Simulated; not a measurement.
**BGeH (singlet): trial inputs and their diagnosis at distance B2–H3 = 1.321 Å**

2 inputs are run for BGeH (singlet) as typed; the log has to tell whether the result can be used and what must change.

Computed with an electronic-structure code, Gaussian basis. Level: the settings change from run to run.

## 1. The geometry

The geometry derives from a PBE0/def2-TZVP stationary point (not a proven minimum). One bond is set to the value named and the two fragments are kept rigid. No spin-orbit coupling is included. The filled d shell of Ge counts as core when cores are frozen.

3 atoms, charge 0, spin multiplicity 1.

Atoms are counted from 1 here; the program's logs count them from 0.

Bond lengths: Ge1–B2 1.963 Å, B2–H3 1.321 Å. Angles: Ge1–B2–H3 180.0°.

As a file:

```
Ge    0.0000    0.0000    1.7489
B     0.0000    0.0000   -0.2139
H     0.0000    0.0000   -1.5349
```

## 2. Input 1

Input file in.yaml:

```yaml
crystal:
  periodic: [false, false, false]
  atoms:
    - {symbol: Ge, position_ang: [0.000000, 0.000000, 1.748873]}
    - {symbol: B, position_ang: [0.000000, 0.000000, -0.213937]}
    - {symbol: H, position_ang: [0.000000, 0.000000, -1.534937]}
basis:
  gaussian: {orbitals: STO-3G}
hamiltonian: {xc: r2scan}
correlation: {active_space: {window: {electrons: 2, orbitals: 2}}}
```

Run with:

```console
$ dft run in.yaml --threads 1 --pin off --events-out ev --progress --plain --max-ram 2393MiB
```

Standard output:

```text
Error: invalid value for `correlation.active_space`: it starts from restricted Hartree–Fock orbitals; set hamiltonian.xc: hf without magnetization.spin_polarized
```

Run time: 0.03 s. Hardware: 1 thread of Arm Neoverse V2, shared host.

Diagnosis: The run was refused. An active space is asked on a functional's orbitals. Cure: start from Hartree-Fock.

## 3. Input 2

Input file in.yaml:

```yaml
crystal:
  periodic: [false, false, false]
  atoms:
    - {symbol: Ge, position_ang: [0.000000, 0.000000, 1.748873]}
    - {symbol: B, position_ang: [0.000000, 0.000000, -0.213937]}
    - {symbol: H, position_ang: [0.000000, 0.000000, -1.534937]}
basis:
  gaussian: {orbitals: def2-mTZVP, fitting: {mean_field: def2-universal-jkfit}}
hamiltonian: {xc: pbe0}
correlation: {active_space: {window: {electrons: 2, orbitals: 2}}}
```

Same command.

Standard output:

```text
Error: invalid value for `correlation.active_space`: it starts from restricted Hartree–Fock orbitals; set hamiltonian.xc: hf without magnetization.spin_polarized
```

Run time: 0.03 s. Hardware: 1 thread of Arm Neoverse V2, shared host.

Diagnosis: The run was refused. An active space is asked on a functional's orbitals. To mend it, start from Hartree-Fock.

## 4. How the runs ended

```csv
input,level,ended,cause,time
1,"CASSCF(2,2)/STO-3G",refused,an active space is asked on a functional's orbitals,0.03 s
2,"CASSCF(2,2)/def2-mTZVP",refused,an active space is asked on a functional's orbitals,0.03 s
```

2 refused.
